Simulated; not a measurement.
# GdNi (CrB type): zero-pressure volume and bulk modulus with LDA, part 2 of 4

Aim: take the cell of GdNi (CrB type) to zero pressure with LDA with U = 6 eV on Gd 4f, then fit an equation of state.

DFT LDA with U = 6 eV on Gd 4f, scalar-relativistic, plane waves, PAW. The steps go on from the part before.

## (3) Stepping to 19.758 Å³/atom

File input.yaml:

```yaml
crystal:
  lattice:
    - [1.8625069353, -5.146583873, 0.0]
    - [1.8625069353, 5.146583873, 0.0]
    - [0.0, 0.0, 4.1224694432]
  atoms:
    - { symbol: Gd, position: [0.8631263248, 0.1368736752, 0.25], spin: 7.81 }
    - { symbol: Gd, position: [0.1368736752, 0.8631263248, 0.75], spin: 7.81 }
    - { symbol: Ni, position: [0.5675357798, 0.4324642202, 0.25], spin: -0.11 }
    - { symbol: Ni, position: [0.4324642202, 0.5675357798, 0.75], spin: -0.11 }
basis:
  ecutwfc: 420
  ecutrho_ratio: 4
kpoints:
  mp_grid: { grid: [8, 8, 8] }
hamiltonian:
  xc: lda
  hubbard:
    sites:
      - { species: Gd, l: f, u_eff: 6.0, starting_ns: start.occupation_matrices }
    ns_hold: { iters: 6 }
scf:
  occupations: { method: gaussian, width: 0.05 }
  lower_state_search: "off"
output:
  forces: true
  stress: true
  eigenvalues: true
  populations: true
magnetization:
  spin_polarized: true
relax:
  f_tol: 0.04
  max_steps: 40
  cell: { stress_tol: 0.4, fix: [volume] }
```

start.occupation_matrices holds the open shells' occupation matrices from the neighbouring geometry.

On the command line:

```bash
dft run input.yaml --threads 4 --pin off --max-ram 6144MiB --backend cpu --events-out ev --progress --plain --runs-dir out
```

The log of the run:

```text
Warning: RAYON_NUM_THREADS=4 ignored (pool sized by the plan → 4); use --threads N
Gd: projections on atomic orbitals take those of the free atom [Kr 4d10] 4f7 5s2 5p6 5d1 6s2, of charge +0.00 (hamiltonian.pseudopotentials.projection_atoms); the dataset's partial waves leave at most 2.5e-4 of an orbital's norm unspanned inside its sphere
Ni: projections on atomic orbitals take those of the free atom [Ne] 3s2 3p6 3d8 4s2, of charge +0.00 (hamiltonian.pseudopotentials.projection_atoms); the dataset's partial waves leave at most 1.6e-6 of an orbital's norm unspanned inside its sphere
hamiltonian.hubbard.sites[].starting_ns: atoms 0, 1 take their starting occupation matrices from start.occupation_matrices, whose run converged (SHA-256 )
Engine: dft, x86_64-unknown-linux-gnu
Pseudopotentials: kind: paw
Pseudopotential: Gd, paw, valence charge 18, recommended cutoff 420 eV (normal), Gd.paw
Pseudopotential: Ni, paw, valence charge 18, recommended cutoff 420 eV (normal), Ni.paw
Functional definition: SPW92
  exchange = slater_x
  correlation = pw_c
Crystal: 4 atoms, lattice volume = 79.032 Å³
Basis set: ecut = 420 eV, 1555 PW (Γ)
Bands: 53, of which v1, the nominal top of the filled ones, is band 36 counted from 1 (35 counted from 0)
Symmetry: 8 space group operations
Space group: Cmcm (ITA 63), of the structure as read, at distance tolerance 4.3e-5 Å
Magnetic group: BNS 63.457 (UNI 555), of the structure as read, at distance tolerance 4.3e-5 Å
k-points: 105 of 512
Non-local potential: Gd, projectors of the file, l = 0: 3, l = 1: 2, l = 2: 2, l = 3: 3
Non-local potential: Ni, projectors of the file, l = 0: 3, l = 1: 2, l = 2: 3, l = 3: 1
PAW form: soft (Blöchl's): semilocal exchange-correlation on the pseudo side does not see the compensation charge
PAW frozen core: Gd, regenerated for the run's functional, and the local potential with it (the file was generated under x = pbe(κ = 0.804, μ = 0.2195149727645171), c = pbe(β = 0.06672455060314922))
PAW frozen core: Ni, regenerated for the run's functional, and the local potential with it (the file was generated under x = pbe(κ = 0.804, μ = 0.2195149727645171), c = pbe(β = 0.06672455060314922))
PAW one-centre angular grid: Gd, 590 points (default); XC on 64 Gauss nodes
PAW one-centre angular grid: Ni, 590 points (default); XC on 64 Gauss nodes
Initial density: superposition of atomic densities (chi_scale 0.1, normalization cell)
Starting moments: Σ|m| = 15.84 μB on 4 of 4 sites
Initial wavefunctions: pseudopotential atomic-orbital guess
Functional: x = slater, c = lda
SCF iter   1: F=—  HF=-29801.278799 eV  |F-HF|=—  |Δ(HF+E_count)|=         —  Δρ=2.63e-1 (↑2.11e-1 ↓2.63e-1)  dr2=3.07e1  dr2_m=3.56e1  M=15.207 μB ∫|m|=15.484 μB  β_m=0.30  ethr=3.10e-3  ⟨swp⟩=6.0  Hψ=36653  notcnv=0  defer=6
preconditioner: auto → Kerker (q_TF=auto, 2.686 Å⁻¹)  [metal: Δε(μ)=0.006 eV  Ē_g=11.789 eV  σ=0.050 eV  W_gap=0.07  n_scr=26 (ndim 8)  ℏωp=30.1 eV  f_vac=0.000  D(μ)=1.62/eV (n_scr^D=8)]
spin=Collinear: Kerker preconditioning applied to the charge; magnetization (m = ρ↑ − ρ↓) channel mixes plain (no charge-response kernel on spin).
SCF iter   2: F=—  HF=-29800.605059 eV  |F-HF|=—  |Δ(HF+E_count)|=   6.74e-1  Δρ=1.79e-1 (↑1.54e-1 ↓1.79e-1)  dr2=3.80e0  dr2_m=1.92e1  M=15.062 μB ∫|m|=15.723 μB  β_m=0.30  ethr=3.10e-3  ⟨swp⟩=3.3  Hψ=25513  notcnv=0  defer=874
SCF iter   3: F=—  HF=-29801.284186 eV  |F-HF|=—  |Δ(HF+E_count)|=   6.79e-1  Δρ=1.29e-1 (↑1.09e-1 ↓1.29e-1)  dr2=5.13e0  dr2_m=9.79e0  M=14.941 μB ∫|m|=15.430 μB  β_m=1.00  ethr=3.10e-3  ⟨swp⟩=3.1  Hψ=21491  notcnv=0  defer=845
SCF iter   4: F=—  HF=-29799.418770 eV  |F-HF|=—  |Δ(HF+E_count)|=    1.87e0  Δρ=3.37e-2 (↑3.37e-2 ↓3.10e-2)  dr2=2.02e0  dr2_m=3.85e-2  M=14.779 μB ∫|m|=15.338 μB  β_m=1.00  ethr=3.10e-3  ⟨swp⟩=3.2  Hψ=22985  notcnv=0  defer=851
SCF iter   5: F=—  HF=-29800.386349 eV  |F-HF|=—  |Δ(HF+E_count)|=   9.68e-1  Δρ=4.13e-3 (↑3.54e-3 ↓4.13e-3)  dr2=3.56e-2  dr2_m=3.23e-3  M=14.684 μB ∫|m|=15.153 μB  β_m=0.30  ethr=2.81e-3  ⟨swp⟩=3.0  Hψ=18186  notcnv=0  defer=850
SCF iter   6: F=—  HF=-29801.110473 eV  |F-HF|=—  |Δ(HF+E_count)|=   7.24e-1  Δρ=1.73e-2 (↑1.61e-2 ↓1.73e-2)  dr2=9.17e-1  dr2_m=1.15e-3  M=14.699 μB ∫|m|=15.204 μB  β_m=0.30  ethr=4.95e-5  ⟨swp⟩=3.4  Hψ=24091  notcnv=0  defer=850
SCF iter   7: F=—  HF=-29801.329666 eV  |F-HF|=—  |Δ(HF+E_count)|=   2.19e-1  Δρ=4.49e-3 (↑4.49e-3 ↓1.43e-3)  dr2=1.10e-2  dr2_m=2.65e-3  M=14.652 μB ∫|m|=15.105 μB  β_m=0.30  ethr=4.95e-5  ⟨swp⟩=2.3  Hψ=21165  notcnv=0  defer=862
Mixer restart at iter 7: flushing history
spin-set hold released at iteration 7 (site moments contracting): the magnetisation degrees of freedom join the quasi-Newton model from the next iteration; the mixer history was flushed
SCF iter   8: F=—  HF=-29801.487188 eV  |F-HF|=—  |Δ(HF+E_count)|=         —  Δρ=3.31e-3 (↑3.31e-3 ↓1.23e-3)  dr2=6.07e-3  dr2_m=1.81e-3  M=14.646 μB ∫|m|=15.091 μB  β_m=0.30  ethr=1.53e-5  ⟨swp⟩=2.0  Hψ=19137  notcnv=0  defer=862
SCF iter   9: F=—  HF=-29801.567337 eV  |F-HF|=—  |Δ(HF+E_count)|=   8.01e-2  Δρ=2.92e-3 (↑2.92e-3 ↓1.18e-3)  dr2=5.92e-3  dr2_m=1.31e-3  M=14.641 μB ∫|m|=15.078 μB  β_m=0.65  ethr=8.43e-6  ⟨swp⟩=2.0  Hψ=16733  notcnv=0  defer=862
SCF iter  10: F=—  HF=-29801.649368 eV  |F-HF|=—  |Δ(HF+E_count)|=   8.20e-2  Δρ=3.70e-3 (↑3.45e-3 ↓3.70e-3)  dr2=2.77e-2  dr2_m=1.83e-4  M=14.631 μB ∫|m|=15.052 μB  β_m=0.51  ethr=8.22e-6  ⟨swp⟩=2.6  Hψ=20535  notcnv=0  defer=862
SCF iter  11: F=—  HF=-29801.647506 eV  |F-HF|=—  |Δ(HF+E_count)|=   1.86e-3  Δρ=1.99e-3 (↑1.99e-3 ↓1.10e-3)  dr2=6.00e-3  dr2_m=2.23e-4  M=14.626 μB ∫|m|=15.037 μB  β_m=0.46  ethr=8.22e-6  ⟨swp⟩=2.0  Hψ=20126  notcnv=0  defer=862
SCF iter  12: F=—  HF=-29801.647127 eV  |F-HF|=—  |Δ(HF+E_count)|=   3.79e-4  Δρ=6.47e-4 (↑6.47e-4 ↓1.48e-4)  dr2=3.35e-4  dr2_m=7.32e-5  M=14.627 μB ∫|m|=15.039 μB  β_m=0.63  ethr=8.22e-6  ⟨swp⟩=1.1  Hψ=10369  notcnv=0  defer=862
SCF iter  13: F=—  HF=-29801.647167 eV  |F-HF|=—  |Δ(HF+E_count)|=   3.98e-5  Δρ=3.87e-4 (↑2.16e-4 ↓3.87e-4)  dr2=2.03e-4  dr2_m=7.23e-6  M=14.627 μB ∫|m|=15.036 μB  β_m=0.77  ethr=4.66e-7  ⟨swp⟩=2.1  Hψ=14217  notcnv=0  defer=862
SCF iter  14: F=—  HF=-29801.647165 eV  |F-HF|=—  |Δ(HF+E_count)|=   1.74e-6  Δρ=2.20e-4 (↑1.27e-4 ↓2.20e-4)  dr2=6.85e-5  dr2_m=1.70e-6  M=14.627 μB ∫|m|=15.034 μB  β_m=0.71  ethr=2.81e-7  ⟨swp⟩=1.0  Hψ=10567  notcnv=0  defer=857
SCF iter  15: F=—  HF=-29801.647159 eV  |F-HF|=—  |Δ(HF+E_count)|=   5.66e-6  Δρ=5.98e-5 (↑5.98e-5 ↓1.10e-5)  dr2=3.39e-6  dr2_m=4.39e-7  M=14.627 μB ∫|m|=15.032 μB  β_m=0.85  ethr=9.52e-8  ⟨swp⟩=2.0  Hψ=13402  notcnv=0  defer=857
SCF iter  16: F=—  HF=-29801.647159 eV  |F-HF|=—  |Δ(HF+E_count)|=   1.64e-7  Δρ=1.48e-5 (↑2.14e-6 ↓1.48e-5)  dr2=1.58e-7  dr2_m=3.55e-8  M=14.627 μB ∫|m|=15.031 μB  β_m=0.93  ethr=4.71e-9  ⟨swp⟩=1.7  Hψ=12351  notcnv=0  defer=857
iter 17 did not close the SCF: its close was put off until two iterations running show no level that it waits for move by more than its bar (scf_convergence_deferred on its scf_iter line)
SCF iter  17: F=-29801.647159 eV  HF=-29801.647159 eV  |F-HF|=1.88e-8  |Δ(HF+E_count)|=   8.73e-9  Δρ=5.58e-6 (↑1.21e-6 ↓5.58e-6)  dr2=2.11e-8  dr2_m=5.06e-9  M=14.627 μB ∫|m|=15.031 μB  β_m=0.91  ethr=1.39e-10  ⟨swp⟩=12.6  Hψ=45901  notcnv=0
iter 18 did not close the SCF: its close was put off until two iterations running show no level that it waits for move by more than its bar (scf_convergence_deferred on its scf_iter line)
SCF iter  18: F=-29801.647159 eV  HF=-29801.647159 eV  |F-HF|=3.64e-12  |Δ(HF+E_count)|=  5.64e-10  Δρ=6.27e-7 (↑4.71e-7 ↓6.27e-7)  dr2=8.08e-11  dr2_m=1.86e-10  M=14.627 μB ∫|m|=15.031 μB  β_m=0.95  ethr=2.94e-11  ⟨swp⟩=2.5  Hψ=28685  notcnv=0
SCF iter  19: F=-29801.647159 eV  HF=-29801.647159 eV  |F-HF|=6.55e-11  |Δ(HF+E_count)|=  5.09e-11  Δρ=2.51e-7 (↑2.51e-7 ↓8.50e-8)  dr2=7.66e-11  dr2_m=5.35e-12  M=14.627 μB ∫|m|=15.031 μB  ethr=1.00e-12  ⟨swp⟩=1.0  Hψ=23015  notcnv=0
SCF 1 converged in 19 iterations: F = -29801.647159 eV  dr2 = 7.66e-11
relax step   1: F+E_penalty+E_count = -29801.64715918 eV  Δ(F+E_penalty+E_count) = +0.000e0 eV  max|allowed force component| = 1.523e-1 eV/Å  Δτ_max = 0.0000 Å  P = -2.916 GPa  Ω = 79.032 Å³  fix = [volume]  reactions: volume -2.916 GPa  (19 SCF iters, dr2 threshold 1.00e-7 eV, accepted)
[... 19 lines left out ...]
relax step   2: F+E_penalty+E_count = -29801.63670289 eV  Δ(F+E_penalty+E_count) = +1.046e-2 eV  max|allowed force component| = 3.360e-1 eV/Å  Δτ_max = 0.0539 Å  P = -3.679 GPa  Ω = 79.032 Å³  energy of the carried Pulay correction = -5.519e-18 eV  fix = [volume]  (11 SCF iters, dr2 threshold 4.00e-7 eV, rejected (line search))
[... 19 lines left out ...]
relax step   3: F+E_penalty+E_count = -29801.65093110 eV  Δ(F+E_penalty+E_count) = -3.772e-3 eV  max|allowed force component| = 6.413e-2 eV/Å  Δτ_max = 0.0173 Å  P = -3.254 GPa  Ω = 79.032 Å³  energy of the carried Pulay correction = -5.519e-18 eV  fix = [volume]  reactions: volume -3.254 GPa  (13 SCF iters, accepted)
[... 12 lines left out ...]
relax step   4: F+E_penalty+E_count = -29801.65237003 eV  Δ(F+E_penalty+E_count) = -1.439e-3 eV  max|allowed force component| = 8.599e-3 eV/Å  Δτ_max = 0.0179 Å  P = -3.448 GPa  Ω = 79.032 Å³  fix = [volume]  reactions: volume -3.448 GPa  (7 SCF iters, dr2 threshold 2.57e-7 eV, accepted)
[... 16 lines left out ...]
relax step   5: F+E_penalty+E_count = -29801.65245094 eV  Δ(F+E_penalty+E_count) = -8.090e-5 eV  max|allowed force component| = 8.061e-3 eV/Å  Δτ_max = 0.0002 Å  P = -3.459 GPa  Ω = 79.032 Å³  energy of the carried Pulay correction = +1.104e-17 eV  fix = [volume]  reactions: volume -3.459 GPa  (11 SCF iters, accepted)
[... 12 lines left out ...]
relax step   6: F+E_penalty+E_count = -29801.65247600 eV  Δ(F+E_penalty+E_count) = -2.506e-5 eV  max|allowed force component| = 8.070e-3 eV/Å  Δτ_max = 0.0000 Å  P = -3.459 GPa  Ω = 79.032 Å³  fix = [volume]  reactions: volume -3.459 GPa  stress off target by 1.00e-1 GPa on what of the cell is left free  SCF on the basis re-selected at this cell (its energy is not comparable with the rows above)  (7 SCF iters)
basis re-selected at this cell: Δ(F+E_penalty+E_count) = -2.506e-5 eV, ΔP = +0.001 GPa vs the last step (what re-selecting the basis moved, of the pressure what is left beyond the Pulay correction that the steps carried, after the strain that the cell walked since its last selection, with what the two solves' SCF thresholds leave and, on support functions, any second-order correction that the steps lacked; it is no measure of the basis error at this ecutwfc). This SCF's stress stands 1.00e-1 GPa from its target on what of the cell is left free (relax.cell.stress_tol is 4.00e-1 GPa) and its largest allowed force component is 8.07e-3 eV/Å (relax.f_tol is 4.00e-2 eV/Å): within both
SCF converged after 7 iterations
Stability not checked: this state was not tested for a lower state beside it, because at the end of the SCF the Hubbard occupations were still held fixed (held_rows; see scf.lower_state_search)
Magnetization: 14.5968 μB (43.2984 up, 28.7016 down)
Absolute magnetization: 15.0179 μB (∫|ρ↑−ρ↓|, with the PAW one-centre terms)
Spin contamination: 0.0568 ħ² per cell (⟨S²⟩ above its minimum at these occupations)
Per-site moments (μB) at R_I (Å): [(7.093626159239774, 1.1675389057807741), (7.093626159239775, 1.1675389057807741), (-0.09220876992401632, 1.038399374879335), (-0.09220876992401539, 1.038399374879335)]
Free energy (F): -29801.652476 eV
Harris-Foulkes:  -29801.652476 eV  (|F-HF|=3.64e-12)
Internal energy: -29801.648835 eV  (E = F + TS)
E sigma→0 (E₀):  -29801.650656 eV
Entropy (-TS):   -0.003641 eV (-0.910 meV/atom)
Fermi energy:    15.081612 eV
--- Per-component energies (eV) ---
  E_band       = -669.057912
  E_kinetic    = 1385.473152
  E_local      = -12374.078053  (includes V_loc(G=0)·N_el)
  E_nonlocal   = 1865.632662
  E_hartree    = 5249.425639
  E_xc         = -634.843271
  E_vxc        = -727.810364  (∫ρ·V_xc dr)
  E_hubbard    = 0.175367  (on-site DFT+U / exact-exchange correction)
  E_vhub       = -41.776018  (the Hubbard potential's part of the band-sum identity)
  E_paw        = -15619.984160  (= ΣΔE_a)
  E_vpaw       = -1275.351409  (= ΣTr[D̂ρ^β])
  E_aug_tail   = 0.000850  (compensation charges beyond the density's cutoff)
  E_ewald      = -9676.877327
  E_core_change = 3.426307  (= ΣΔE_core)
  E_smearing   = -0.003641  (= −TS)
  E_closure    = -0.000000  (closes the sum)
  Σ components = -29801.652476   (vs F -29801.652476, Δ=0.00e0)
  E_U(N_0), held occupations = 0.175362139 eV
--- Specified on-site occupations, and those of the state reported ---
  electrons in the specified blocks: 14.0398 specified, 14.0423 found
  site 0 (l=f) ↓: largest change of an orbital's occupation 0.0004; electrons 0.0235 specified, 0.0252 found; spectral distance 0.0007
  site 1 (l=f) ↓: largest change of an orbital's occupation 0.0004; electrons 0.0235 specified, 0.0252 found; spectral distance 0.0007
  site 0 (l=f) ↑: largest change of an orbital's occupation 0.0001; electrons 6.9964 specified, 6.9959 found; spectral distance 0.0002
  site 1 (l=f) ↑: largest change of an orbital's occupation 0.0001; electrons 6.9964 specified, 6.9959 found; spectral distance 0.0002
--- Forces (eV/Å), atoms counted from 1 ---
  atom   1  Gd     0.00000000    -0.00231128     0.00000000
  atom   2  Gd     0.00000000     0.00231128    -0.00000000
  atom   3  Ni     0.00000000     0.00807038    -0.00000000
  atom   4  Ni     0.00000000    -0.00807038     0.00000000
  max |Σ_I F_I| component: 0.00e0 eV/Å
--- Stress (GPa, compression-positive) ---
       -3.479937       0.000000       0.000000
        0.000000      -3.537251       0.000000
        0.000000       0.000000      -3.358494
  P = ⅓ Tr σ = -3.4586 GPa (-34.586 kbar)
--- Band table (eV; the first three rows and the last of 210) ---
  k-point 0 ↑: bands = ["-87.0149", "-87.0046", "-47.8808", "-47.8675", "-47.8451", "-47.8399", "-47.8350", "-47.8118", "-29.9193", "-29.8457", "-7.6398", "-7.4415", "-7.2195", "-7.1226", "-7.1053", "-7.0749", "7.3023", "7.3216", "7.3254", "7.3322", "7.3382", "7.3390", "7.3565", "7.3639", "7.3747", "7.3831", "7.3867", "7.3910", "7.3975", "7.4062", "8.5737", "11.5587", "12.0244", "12.2782", "12.4175", "12.6882", "13.2016", "13.6086", "13.7068", "13.7166", "13.7929", "13.9597", "15.9113", "15.9219", "16.1722", "16.8376", "17.0701", "17.3208", "18.4207", "18.6769", "19.4485", "19.9313", "20.4329"]
[... 3 lines left out ...]
Occupation matrices written to <dir>
--- Relaxed structure (5 steps of the walk, 4 accepted, 1 SCFs on fresh bases) ---
  F+E_penalty+E_count = -29801.65247600 eV   max|allowed force component| = 8.070e-3 eV/Å   (the final SCF, on the basis selected at the relaxed cell)
  cell:  # Å, volume = 79.0323 Å³
    - [1.865547539489524, -5.108281813320707, -2.075932826474552e-33]
    - [1.865547539489524, 5.108281813320707, -1.2675331705003636e-33]
    - [-3.7002107604735406e-33, 3.237684415414348e-34, 4.146610371725877]
  atoms:
    - { symbol: Gd, position: [0.8615258343270908, 0.1384741656729091, 0.25] }
    - { symbol: Gd, position: [0.1384741656729091, 0.8615258343270908, 0.7500000000000001] }
    - { symbol: Ni, position: [0.5698724781325415, 0.43012752186745845, 0.25] }
    - { symbol: Ni, position: [0.43012752186745845, 0.5698724781325415, 0.7500000000000001] }
--- Löwdin populations: 4 sites ---
  site symbol       q [e]    m [muB]
     0     Gd     18.0886     7.3884
     1     Gd     18.0886     7.3884
     2     Ni     17.7539    -0.1106
     3     Ni     17.7539    -0.1106
  spilling = 0.004374 (of n_electrons = 72.000000)
```

Run time: 85 s. Hardware: 4 threads of AMD EPYC 7R43 (Zen 3), shared host; peak memory 1.2 GiB.

How the relaxation went:

```
step  energy from step 1 (meV/atom)  largest force component (eV/Å)  pressure (GPa)  volume (Å³/atom)
   1                            0.0                           0.152           -2.92            19.758
   2                            2.6                           0.336           -3.68            19.758
   3                           -0.9                           0.064           -3.25            19.758
   4                           -1.3                           0.009           -3.45            19.758
   5                           -1.3                           0.008           -3.46            19.758
   6                           -1.3                           0.008           -3.46            19.758
```

Step 1 is the start. Step 2 was tried and not accepted. Step 6 repeats the geometry before it on a plane-wave basis chosen anew for the final cell, which leaves the energy as it was. The run keeps the 8 symmetry operations that it found, so it can't reach a distortion that breaks them.

Result: volume 19.758 Å³/atom, pressure -3.46 GPa, no gap, moments in the atoms' spheres Gd 7.09; Ni -0.09 μB.

(Continued in part 3 of 4.)
